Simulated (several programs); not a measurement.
## What each method gives for TlF (wurtzite)

TlF (wurtzite) (no longer in that coordination), relaxed with r2SCAN in the unnamed code, was computed with several methods. It is hexagonal, P6_3/mmc (No. 194); conventional cell a = 4.616 Å, c = 5.579 Å, 25.74 Å³ an atom. Tl is surrounded by 5 F at 2.67–2.79 Å; F is surrounded by 5 Tl at 2.67–2.79 Å. The structure was generated, not taken from experiment, and needn't be the ground state; spin polarisation is off.

```cif
data_structure
_symmetry_space_group_name_H-M 'P 1'
_symmetry_Int_Tables_number 1
_cell_length_a 4.6162
_cell_length_b 4.6162
_cell_length_c 5.5792
_cell_angle_alpha 90.000
_cell_angle_beta 90.000
_cell_angle_gamma 120.000
_cell_volume 102.96
loop_
_atom_site_label
_atom_site_type_symbol
_atom_site_fract_x
_atom_site_fract_y
_atom_site_fract_z
_atom_site_occupancy
Tl1 Tl 0.33333 0.66667 0.93728 1
Tl2 Tl 0.66667 0.33333 0.43728 1
F1 F 0.33333 0.66667 0.43772 1
F2 F 0.66667 0.33333 0.93772 1
```

Gaps and times are for a single point on this cell; volume and bulk modulus come from each method's own relaxation or energy curve at fixed shape, which is too stiff where a cell has free coordinates or axes. Times are rough, from shared hosts (Arm Neoverse V1; Intel Xeon Platinum 8488C). A double dagger marks a value from a curve with shape and coordinates held. PM6 (MOPAC), PM7 (MOPAC), GFN1-xTB (tblite), GFN2-xTB (tblite) treat a cluster of cells at its zone centre, which samples few k points: where these miss a band edge, the gap comes out too large for that reason alone. Gaps from k meshes are read at a limited set of points (mesh, symmetry points, PBE's band edges), so each method's own least gap may be somewhat smaller. xTB and the PM methods were fitted mostly to molecules, and can miss a solid's gap by electronvolts. Minimal bases can be far off for gaps. Times of the plane-wave ladder aren't listed, since it ran on unlike processors and cards. GLLB-SC's gap includes the derivative discontinuity. G0W0 is at finite bands, cutoff and mesh. d marks a direct gap, i an indirect one (no mark: not told apart), a dash a value that wasn't computed or didn't pass its checks.

| method | kind | gap (eV) | own volume (Å³/atom) | bulk modulus (GPa) | atoms computed | processor time |
| --- | --- | --- | --- | --- | --- | --- |
| PBEsol | semilocal | – | 25.33 | – | 4 | – |
| light PBE (260 eV and a coarse mesh) | light plane-wave | 2.97 i | – | – | 4 | 1.6 s |
| GFN1-xTB (tblite) | tight binding | 2.18 | – | – | cluster | – |
| PM6 (MOPAC) | semi-empirical | 2.21 | – | – | cluster | – |
| GFN2-xTB (tblite) | tight binding | 3.50 | – | – | cluster | – |
| PM7 (MOPAC) | semi-empirical | 9.77 | – | – | cluster | – |
| PBE | semilocal | 2.92 i | – | – | 4 | – |
| LDA | semilocal | 2.79 i | – | – | 4 | – |
| PBE/SZV (CP2K) | small basis | 2.51 i | – | – | 4 | – |
| PBE/single zeta (GPAW) | small basis | 2.37 i | – | – | 4 | – |
| r2SCAN | semilocal | 3.20 i | 25.74 | – | 4 | – |
| PBE/DZVP (CP2K) | small basis | 2.90 i | – | – | 4 | – |
| PBE+SOC | semilocal | 2.77 i | – | – | 4 | – |
| GLLB-SC (GPAW) | model potential | 5.53 | – | – | 4 | – |
| HSE06 | hybrid | 3.86 i | – | – | 4 | – |
| PBE0 | hybrid | 4.56 i | – | – | 4 | – |
| G0W0@HSE06 (140 eV screening cutoff) | many-body | 4.96 | – | – | 4 | – |
| G0W0@PBE (210 eV screening cutoff) | many-body | 4.47 | – | – | 4 | – |

Against HSE06 (3.86 eV) and with closed or daggered gaps left aside, the nearest gap at the points sampled is that of GFN2-xTB (tblite) (-0.36 eV) and the farthest that of PM7 (MOPAC) (+5.91 eV). HSE06 is only a yardstick of convenience, and nearness to it can be luck.

Relaxed on its own, the cell leaves this structure with PBE, so no volume is listed.

Only the rows marked +SOC include spin-orbit coupling.
